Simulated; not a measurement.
# Monolayer MnSeS (1H type, a generated structure): relaxation and tunnelling images, part 3 of 3

The task: relax monolayer MnSeS (1H type, a generated structure) and compute the vacuum tail of its states by energy, as an STM tip samples it.

DFT PBE+D3(BJ), scalar-relativistic, plane waves, PAW.

## 5. Densities by energy window

The windows are in eV from the zero of bias; a denser mesh resolves them.

The input, input.yaml:

```yaml
crystal:
  lattice:
    - [3.1214736315, 0.0, 0.0]
    - [-1.5607368158, 2.7032754621, 0.0]
    - [0.0, 0.0, 20.9668369864]
  atoms:
    - { symbol: Mn, position: [0.0, 0.0, 0.5055812689], spin: 1.24 }
    - { symbol: S, position: [0.3333333333, 0.6666666667, 0.5707576624] }
    - { symbol: Se, position: [0.3333333333, 0.6666666667, 0.4291837989] }
basis:
  ecutwfc: 420.0
  fft_grid_basis: typed
kpoints:
  mp_grid: { grid: [27, 27, 1] }
hamiltonian:
  xc: pbe
  dispersion: d3bj
  pseudopotentials: { kind: paw }
scf:
  occupations: { method: gaussian, width: 0.05 }
output:
  forces: true
  eigenvalues: true
  populations: true
  band_densities:
    - { e_range: [-2.0, -1.0] }
    - { e_range: [-1.0, -0.5] }
    - { e_range: [-0.5, -0.25] }
    - { e_range: [-0.25, 0.0] }
    - { e_range: [0.0, 0.25] }
    - { e_range: [0.25, 0.5] }
    - { e_range: [0.5, 1.0] }
    - { e_range: [1.0, 1.5] }
  band_residual_tolerance: 1.0e-05
  write_potential: true
  elf: true
  write_density: true
  volumetric_format: npy
efield:
  axis: 3
  dipole_correction: true
  ramp_width: 0.04
magnetization:
  spin_polarized: true
checkpoint:
  read: start.run
  write: ck
  compress: false
  write_wavefunctions: false
  write_every: 100000
```

Launch:

```console
$ dft run input.yaml --threads 1 --pin off --max-ram 2211MiB --backend cpu --events-out ev --progress --plain --runs-dir out
```

Output:

```text
Warning: RAYON_NUM_THREADS=1 ignored (pool sized by the plan → 1); use --threads N
Engine: dft, aarch64-unknown-linux-gnu
Pseudopotentials: kind: paw
Pseudopotential: Mn, paw, valence charge 15, recommended cutoff 420 eV (normal), Mn.paw
Pseudopotential: S, paw, valence charge 6, recommended cutoff 420 eV (normal), S.paw
Pseudopotential: Se, paw, valence charge 16, recommended cutoff 420 eV (normal), Se.paw
Functional definition: PBE
  parameter kappa = 0.804
  parameter beta = 0.06672455060314922
  exchange = pbe_x(kappa = kappa, mu = beta*pi^2/3)
  correlation = pbe_c(beta = beta)
Crystal: 3 atoms, lattice volume = 176.922 Å³
Basis set: ecut = 420 eV, 3467 PW (Γ), exchange–correlation on 48×48×288 points (8 copies of the dense FFT grid, shifted against one another)
Bands: 24, of which v1, the nominal top of the filled ones, is band 19 counted from 1 (18 counted from 0)
Symmetry: 6 space group operations
k-points: 75 of 729 (time reversal used)
Non-local potential: Mn, projectors of the file, l = 0: 3, l = 1: 2, l = 2: 3, l = 3: 1
Non-local potential: S, projectors of the file, l = 0: 2, l = 1: 2, l = 2: 2
Non-local potential: Se, projectors of the file, l = 0: 2, l = 1: 2, l = 2: 3, l = 3: 1
PAW form: soft (Blöchl's): semilocal exchange-correlation on the pseudo side does not see the compensation charge
PAW one-centre angular grid: Mn, 590 points (default); XC on 64 Gauss nodes
PAW one-centre angular grid: S, 110 points (default); XC on 64 Gauss nodes
PAW one-centre angular grid: Se, 590 points (default); XC on 64 Gauss nodes
Initial density: read from a saved state, or passed on in memory by an earlier SCF of this step, an earlier step, the calling program or the single point that the run made first
Starting moments: Σ|m| = 1.24 μB on 1 of 3 sites; this step starts from the density that it was given
Initial wavefunctions: pseudopotential atomic-orbital guess
Functional: x = pbe(κ = 0.804, μ = 0.2195149727645171), c = pbe(β = 0.06672455060314922)
iter 1 solved again at ethr=2.87e-6 eV; its pass at ethr=3.10e-3 eV (dr2=1.06e-3 eV) is discarded
SCF iter   1: F=—  HF=-10271.931108 eV  |F-HF|=—  |Δ(HF+E_count)|=         —  Δρ=1.26e-4 (↑1.26e-4 ↓1.02e-5)  dr2=6.92e-5  dr2_m=6.60e-6  M=1.000 μB ∫|m|=1.414 μB  β_m=1.20  ethr=2.87e-6  p=-0.034 e·Å  D=-3.50e-2 V/Å  ΔV_dip=0.73 eV  dr2_dipole=1.73e-5  V_vac-E_F(+/−)=5.42/4.69 eV  ⟨swp⟩=3.1  Hψ=29778  notcnv=0
efield: sawtooth ramp at fractional position 0.9800 (handed on by an earlier solve), width 0.0400; the density the first Hamiltonian is built on has a dipole p = -0.034 e·Å; the dipole correction subtracts the counter field D = -3.50e-2 V/Å, which shifts the + side's vacuum level by +0.73 eV against the − side's; the planar-averaged density in the ramp window peaks in size at 8.4e-6 e/Å³
preconditioner: auto → LDOS  [metal: Δε(μ)=0.002 eV  Ē_g=8.415 eV  σ=0.050 eV  W_gap=0.03  n_scr=14 (ndim 8)  ℏωp=12.2 eV  f_vac=0.689  D(μ)=2.70/eV (n_scr^D=10)]
spin=Collinear: LDOS preconditioning applied to the charge; magnetization (m = ρ↑ − ρ↓) channel mixes plain (no charge-response kernel on spin).
SCF iter   2: F=—  HF=-10271.931097 eV  |F-HF|=—  |Δ(HF+E_count)|=   1.14e-5  Δρ=4.69e-5 (↑4.50e-5 ↓4.69e-5)  dr2=4.64e-5  dr2_m=3.17e-8  M=1.000 μB ∫|m|=1.413 μB  β_m=0.37  ethr=1.87e-7  p=-0.034 e·Å  D=-3.52e-2 V/Å  ΔV_dip=0.74 eV  dr2_dipole=1.12e-5  V_vac-E_F(+/−)=5.42/4.69 eV  ⟨swp⟩=2.0  Hψ=4363  notcnv=0
density mixer auto → msr1: a metal under ldos (density of states about μ 1.16 of a free-electron gas's, 14 screened modes)
SCF iter   3: F=—  HF=-10271.931092 eV  |F-HF|=—  |Δ(HF+E_count)|=   4.67e-6  Δρ=5.47e-5 (↑2.25e-5 ↓5.47e-5)  dr2=1.71e-5  dr2_m=1.57e-6  M=1.000 μB ∫|m|=1.413 μB  β_m=0.68  ethr=1.25e-7  p=-0.035 e·Å  D=-3.54e-2 V/Å  ΔV_dip=0.74 eV  dr2_dipole=3.70e-6  V_vac-E_F(+/−)=5.43/4.68 eV  ⟨swp⟩=1.0  Hψ=3607  notcnv=0
SCF iter   4: F=—  HF=-10271.931096 eV  |F-HF|=—  |Δ(HF+E_count)|=   3.87e-6  Δρ=9.54e-6 (↑7.90e-6 ↓9.54e-6)  dr2=4.79e-7  dr2_m=1.96e-8  M=1.000 μB ∫|m|=1.413 μB  β_m=0.70  ethr=4.62e-8  p=-0.035 e·Å  D=-3.57e-2 V/Å  ΔV_dip=0.75 eV  dr2_dipole=1.94e-10  V_vac-E_F(+/−)=5.43/4.68 eV  ⟨swp⟩=1.9  Hψ=3909  notcnv=0
SCF iter   5: F=-10271.931097 eV  HF=-10271.931096 eV  |F-HF|=2.81e-7  |Δ(HF+E_count)|=   3.27e-7  Δρ=3.17e-6 (↑3.17e-6 ↓2.27e-6)  dr2=2.38e-8  dr2_m=4.64e-9  M=1.000 μB ∫|m|=1.413 μB  ethr=2.70e-10  p=-0.035 e·Å  D=-3.57e-2 V/Å  ΔV_dip=0.75 eV  dr2_dipole=5.31e-10  V_vac-E_F(+/−)=5.43/4.68 eV  ⟨swp⟩=19.3  Hψ=32529  notcnv=0
SCF 1 converged in 5 iterations: F = -10271.931097 eV  dr2 = 2.38e-8
WARN: The output density's exchange-correlation potential varies sharply where the density is thin. Do not read a vacuum level from v_tot or v_xc, or from such a field of the output density. On a cell that repeats whose density bears no net charge and no dipole along the vacuum's axis use v_es (v_loc + v_h of the components); under efield.dipole_correction with no amplitude use v_es + v_field, which holds any external_charges[].barrier, or the levels of the report's work_function block, which leave it out; under a non-zero efield.amplitude the vacuum is tilted and has no level; on a cell that repeats and bears such a dipole with no correction it is tilted too, and efield.dipole_correction with no amplitude gives each side of its ramp a level where efield: is served; in a cell that repeats whose density bears a net charge (total_charge, or a fill off its count) it is curved and has none; of a slab under crystal.periodic whose density bears no net charge use v_es, which has a level on each side, short of where the two are joined; of another it falls or rises all the way out and has none; of a slab beside external_charges read slab_vacuum_level instead, which it has where they leave it neutral. The grid or the basis barely resolves most such structure, and the values can differ between equally converged runs; as a rule a tighter scf.convergence.dr2_threshold does not remove it. Where the density itself ripples (under the LDA too) a higher basis.ecutwfc lessens it. The files hold the spikes' plane waves up to the density's cutoff. Files: v_tot_of_output_density and the like, and their columns of v_z.tsv (output.write_potential); v_xc_of_output_density and the like, and their columns of v_comp_z.tsv (output.write_potential_components). Measured: with its Gaussian average of σ = 0.25 Å subtracted twice, the exchange-correlation potential is over 0.1 eV at 25 of the grid points where the equally averaged density (valence and model cores) is under 1e-3 e/Å³, and 0.350 eV at the most among them, at an averaged density of 8.9e-9 e/Å³. The input density's (outcome.potential() and, of a run that writes arrays, v_tot and v_xc) is over 0.1 eV, so measured, at 3194 points of its own thin density, 1.25 eV at the most. See output.write_potential in the manual, Limitations
NSCF: frozen V_eff on 52 k-points
efield: sawtooth ramp at fractional position 0.9800 (kept from the solve that this one continues, or follows in the run), width 0.0400; the density the first Hamiltonian is built on has a dipole p = -0.035 e·Å; the dipole correction subtracts the counter field D = -3.57e-2 V/Å, which shifts the + side's vacuum level by +0.75 eV against the − side's; the planar-averaged density in the ramp window peaks in size at 8.5e-6 e/Å³
SCF converged after 5 iterations
Magnetization: 1.0001 μB (19.0000 up, 18.0000 down)
Absolute magnetization: 1.4090 μB (∫|ρ↑−ρ↓|, with the PAW one-centre terms)
Spin contamination: 0.0511 ħ² per cell (⟨S²⟩ above its minimum at these occupations)
Per-site moments (μB) at R_I (Å): [(1.1278822956655918, 0.9329529152135108), (-0.07143369445410641, 0.9329529152135108), (-0.06249121197378493, 0.9946017189528075)]
Free energy (F): -10271.931097 eV
Harris-Foulkes:  -10271.931096 eV  (|F-HF|=2.81e-7)
Internal energy: -10271.927724 eV  (E = F + TS)
E sigma→0 (E₀):  -10271.929410 eV
Entropy (-TS):   -0.003373 eV (-1.124 meV/atom)
Fermi energy:    -0.351879 eV
Dipole field:    D = -0.035766 V/Å  (p = -0.034970 e·Å, saw-weighted, corrected)
Work function:   Φ+ = 5.4269 eV   Φ− = 4.6770 eV
Levels:          The Fermi level and band energies are counted from a zero that moves with the ramp; work functions are not
--- Per-component energies (eV) ---
  E_band       = -1044.118041
  E_kinetic    = 534.586265
  E_local      = -37548.521822  (includes V_loc(G=0)·N_el)
  E_nonlocal   = -327.031954
  E_hartree    = 18357.163877
  E_xc         = -316.567803
  E_vxc        = -333.314608  (∫ρ·V_xc dr)
  E_paw        = -3810.784569  (= ΣΔE_a)
  E_vpaw       = -83.682208  (= ΣTr[D̂ρ^β])
  E_aug_tail   = -0.000568  (compensation charges beyond the density's cutoff)
  E_efield     = 0.000625  (sawtooth field / dipole correction)
  E_vefield    = -0.467286  (∫n·V_field dr)
  E_ewald      = 12840.009602
  E_disp       = -0.781376  (pairwise vdW)
  E_smearing   = -0.003373  (= −TS)
  E_closure    = -0.000000  (closes the sum)
  Σ components = -10271.931097   (vs F -10271.931097, Δ=0.00e0)
--- Forces (eV/Å), atoms counted from 1 ---
  atom   1  Mn    -0.00000000     0.00000000    -0.00673216
  atom   2  S     -0.00000000    -0.00000000    -0.00773480
  atom   3  Se     0.00000000    -0.00000000     0.01445861
  max |Σ_I F_I| component: 8.35e-6 eV/Å
--- Band table (eV; the first three rows and the last of 150) ---
  k-point 0 ↑: bands = ["-80.4168", "-49.2144", "-49.1503", "-49.1503", "-48.6023", "-48.6023", "-48.5462", "-48.5462", "-48.5340", "-15.8323", "-14.3274", "-6.6096", "-3.4101", "-3.4101", "-2.8850", "-2.3583", "-2.3583", "-1.5240", "1.6208", "1.6208", "1.9918", "1.9918", "3.7192", "4.6428"]
  k-point 1 ↑: bands = ["-80.4167", "-49.2144", "-49.1510", "-49.1505", "-48.6023", "-48.6022", "-48.5462", "-48.5462", "-48.5339", "-15.8109", "-14.3111", "-6.5887", "-3.4547", "-3.4006", "-2.9052", "-2.3751", "-2.3437", "-1.5206", "1.5463", "1.6090", "1.8561", "1.9668", "3.7522", "4.6714"]
  k-point 2 ↑: bands = ["-80.4165", "-49.2145", "-49.1531", "-49.1511", "-48.6022", "-48.6020", "-48.5461", "-48.5461", "-48.5336", "-15.7470", "-14.2624", "-6.5266", "-3.5795", "-3.3733", "-2.9683", "-2.4228", "-2.3112", "-1.5131", "1.3440", "1.5074", "1.5574", "1.9127", "3.8442", "4.7550"]
  k-point 74 ↓: bands = ["-79.1080", "-48.6193", "-48.6144", "-48.5733", "-48.5716", "-48.5431", "-47.9288", "-47.9141", "-47.8942", "-13.3455", "-12.5176", "-5.8238", "-5.7081", "-5.5635", "-4.4333", "-4.3208", "-2.4171", "-0.7035", "0.2400", "0.9804", "1.1993", "2.3990", "4.9661", "5.8719"]
--- Löwdin populations: 3 sites ---
  site symbol       q [e]    m [muB]
     0     Mn     14.5158     1.1966
     1      S      6.1254    -0.1016
     2     Se     16.1020    -0.0790
  spilling = 0.006942 (of n_electrons = 37.000000)
--- Band densities, each state counted as filled ---
  window                                       electrons  max residual (eV)  cut levels
  e_range: [-2, -1]                  1.263374 + 1.155007             6.9e-9           0
  e_range: [-1, -0.5]                0.224966 + 0.716049             6.8e-9           0
  e_range: [-0.5, -0.25]             0.238683 + 0.200274             6.7e-9           0
  e_range: [-0.25, 0]                0.534979 + 0.083676             8.6e-9           0
  e_range: [0, 0.25]                 0.395062 + 0.000000             4.7e-6           0
  e_range: [0.25, 0.5]               0.181070 + 0.000000             3.2e-6           0
  e_range: [0.5, 1]                  0.540466 + 1.006859             3.9e-6           0
  e_range: [1, 1.5]                  0.534979 + 0.825789             3.6e-6           0
```

Run time: 3.2 min. Hardware: 1 thread of Arm Neoverse N1, shared host; peak memory 0.75 GiB.

From the log: work function 5.43 eV (top face), 4.68 eV (bottom face); dipole along +c -0.035 e·Å per cell.

band_densities.tsv:

```
# window	n_electrons_up	n_electrons_dn	max_residual_ev	n_cut_levels
# fermi_ev = -0.351879
# range_zeros_ev = -0.351879 -0.351879
# range_zeros_ev: from where a range's energies are measured, in spin up and in spin down where the run solves two channels
e_range_-2_-1	1.263374	1.155007	6.896e-9	0
e_range_-1_-0.5	0.224966	0.716049	6.774e-9	0
e_range_-0.5_-0.25	0.238683	0.200274	6.668e-9	0
e_range_-0.25_0	0.534979	0.083676	8.587e-9	0
e_range_0_0.25	0.395062	0.000000	4.716e-6	0
e_range_0.25_0.5	0.181070	0.000000	3.234e-6	0
e_range_0.5_1	0.540466	1.006859	3.888e-6	0
e_range_1_1.5	0.534979	0.825789	3.637e-6	0
```

## 6. STM images

The STM signal is simulated in the Tersoff–Hamann approximation, with heights counted from the topmost nucleus.

Images at several biases, each described by its contrast.

```json
{"bias": "−2.00 V", "set point (e/Å³)": "5.7 × 10⁻⁴", "corrugation": "53 pm", "brightest over": "top S atoms"}
{"bias": "−1.00 V", "set point (e/Å³)": "1.9 × 10⁻⁴", "corrugation": "45 pm", "brightest over": "top S atoms"}
{"bias": "−0.50 V", "set point (e/Å³)": "1.4 × 10⁻⁴", "corrugation": "32 pm", "brightest over": "top S atoms"}
{"bias": "−0.25 V", "set point (e/Å³)": "1.0 × 10⁻⁴", "corrugation": "28 pm", "brightest over": "top S atoms"}
{"bias": "+0.25 V", "set point (e/Å³)": "2.4 × 10⁻⁵", "corrugation": "37 pm", "brightest over": "top S atoms"}
{"bias": "+0.50 V", "set point (e/Å³)": "3.3 × 10⁻⁵", "corrugation": "43 pm", "brightest over": "top S atoms"}
{"bias": "+1.00 V", "set point (e/Å³)": "2.0 × 10⁻⁴", "corrugation": "18 pm", "brightest over": "top S atoms"}
{"bias": "+1.50 V", "set point (e/Å³)": "4.2 × 10⁻⁴", "corrugation": "17 pm", "brightest over": "top S atoms"}
```

The slab has states at the Fermi level, though not all of them need reach the top face. Its work function (top face) is 5.43 eV.

Constant-current image at a set point of 2.8 × 10⁻⁶ e/Å³, bias −0.25 V (filled states), over one surface cell. Columns run along a, rows up along b; exposed atoms at S (0.33, 0.67), Mn (0.00, 1.00).

Values in pm, 16 rows by 16 columns:
```
0.12 0.39 0.89 1.52 2.18 2.78 3.22 3.46 3.46 3.22 2.78 2.18 1.52 0.89 0.39 0.12
0.46 0.89 1.51 2.23 2.92 3.49 3.87 4.00 3.87 3.49 2.92 2.23 1.51 0.89 0.46 0.31
0.96 1.52 2.23 2.97 3.64 4.14 4.40 4.40 4.14 3.64 2.97 2.23 1.52 0.96 0.65 0.65
1.53 2.18 2.92 3.64 4.23 4.62 4.75 4.62 4.23 3.64 2.92 2.18 1.53 1.09 0.93 1.09
2.09 2.78 3.49 4.14 4.62 4.87 4.87 4.62 4.14 3.49 2.78 2.09 1.56 1.26 1.26 1.56
2.56 3.22 3.87 4.40 4.75 4.87 4.75 4.40 3.87 3.22 2.56 1.98 1.58 1.44 1.58 1.98
2.86 3.46 4.00 4.40 4.62 4.62 4.40 4.00 3.46 2.86 2.30 1.85 1.61 1.61 1.85 2.30
2.97 3.46 3.87 4.14 4.23 4.14 3.87 3.46 2.97 2.47 2.03 1.74 1.63 1.74 2.03 2.47
2.86 3.22 3.49 3.64 3.64 3.49 3.22 2.86 2.47 2.09 1.81 1.65 1.65 1.81 2.09 2.47
2.56 2.78 2.92 2.97 2.92 2.78 2.56 2.30 2.03 1.81 1.65 1.60 1.65 1.81 2.03 2.30
2.09 2.18 2.23 2.23 2.18 2.09 1.98 1.85 1.74 1.65 1.60 1.60 1.65 1.74 1.85 1.98
1.53 1.52 1.51 1.52 1.53 1.56 1.58 1.61 1.63 1.65 1.65 1.65 1.63 1.61 1.58 1.56
0.96 0.89 0.89 0.96 1.09 1.26 1.44 1.61 1.74 1.81 1.81 1.74 1.61 1.44 1.26 1.09
0.46 0.39 0.46 0.65 0.93 1.26 1.58 1.85 2.03 2.09 2.03 1.85 1.58 1.26 0.93 0.65
0.12 0.12 0.31 0.65 1.09 1.56 1.98 2.30 2.47 2.47 2.30 1.98 1.56 1.09 0.65 0.31
0.00 0.12 0.46 0.96 1.53 2.09 2.56 2.86 2.97 2.86 2.56 2.09 1.53 0.96 0.46 0.12
```

The brightest spots lie over the top S atoms; the darkest points are over the Mn atoms about 1.4 Å below the slab's top atoms. The corrugation is 5 pm at a mean tip height of 4.0 Å. So weak a contrast depends on the k-mesh and on the tip.

Constant-current image at a set point of 4.3 × 10⁻⁷ e/Å³, bias +0.25 V (empty states), over one surface cell. Columns run along a, rows up along b; exposed atoms at S (0.33, 0.67), Mn (0.00, 1.00).

Ten even steps from '0' (0.00 pm) to '9' (11.44 pm):
```
0023467777643200
1234678887643210
2346789987643211
3467899987643222
4678999987643333
5789999987543334
6789999876544445
6788888765544455
6777777655444455
5666665554444455
4444444444444444
3333333444444433
2222233444444332
1011233455543321
0001234555543210
0012345666543210
```

The brightest spots lie over the top S atoms; the darkest points are over the Mn atoms about 1.4 Å below the slab's top atoms. The corrugation is 11 pm at a mean tip height of 4.0 Å.

## 7. More from the same densities

Decay of the current with height.

Near 4 Å the plane average falls as exp(−2.46 z/Å), a factor of 12 per ångström, which gives an apparent barrier of 5.7 eV (0.952 eV Å² times the slope squared). The vacuum level lies 5.43 eV above zero bias. The two are close, as expected where zone-centre states near the Fermi level carry the current.

Spin polarisation of the tunnelling density.

At −2.00 V it is nearly uniform at −2 %. At −1.00 V it is nearly uniform at −70 %. The cell's net moment is 1.0 μB; the highest magnetic atoms carry +1.1 μB (Mn, 1.4 Å below the top).

Shares of each window's states by atomic plane (%), top plane first:

| window (eV) | states | 1 S | 2 Mn | 3 Se |
| --- | --- | --- | --- | --- |
| -2 to -1 | 2.42 | 25 | 47 | 27 |
| -1 to -0.5 | 0.94 | 15 | 76 | 8 |
| -0.5 to -0.25 | 0.44 | 13 | 79 | 9 |
| -0.25 to +0 | 0.62 | 14 | 70 | 16 |
| +0 to +0.25 | 0.40 | 11 | 66 | 23 |
| +0.25 to +0.5 | 0.18 | 12 | 63 | 25 |
| +0.5 to +1 | 1.55 | 14 | 69 | 17 |
| +1 to +1.5 | 1.36 | 18 | 62 | 19 |

## 8. Results

This closing draws on all 3 parts.

| quantity | value |
| --- | --- |
| work function, top face | 5.43 eV |
| gap of the slab on its mesh | none (metal) |
| moment | 1.00 μB/cell |
| corrugation at −0.25 V, tip 4.0 Å up | 5 pm |
| corrugation at +0.25 V, tip 4.0 Å up | 11 pm |

**Reading.** At −0.25 V the brightest spots lie over the top S atoms; the darkest points are over the Mn atoms about 1.4 Å below the slab's top atoms. At +0.25 V the brightest spots lie over the top S atoms; the darkest points are over the Mn atoms about 1.4 Å below the slab's top atoms. The model has an s-wave tip and no tip-sample forces. Semilocal functionals without U can misjudge the magnetic state of such a compound.
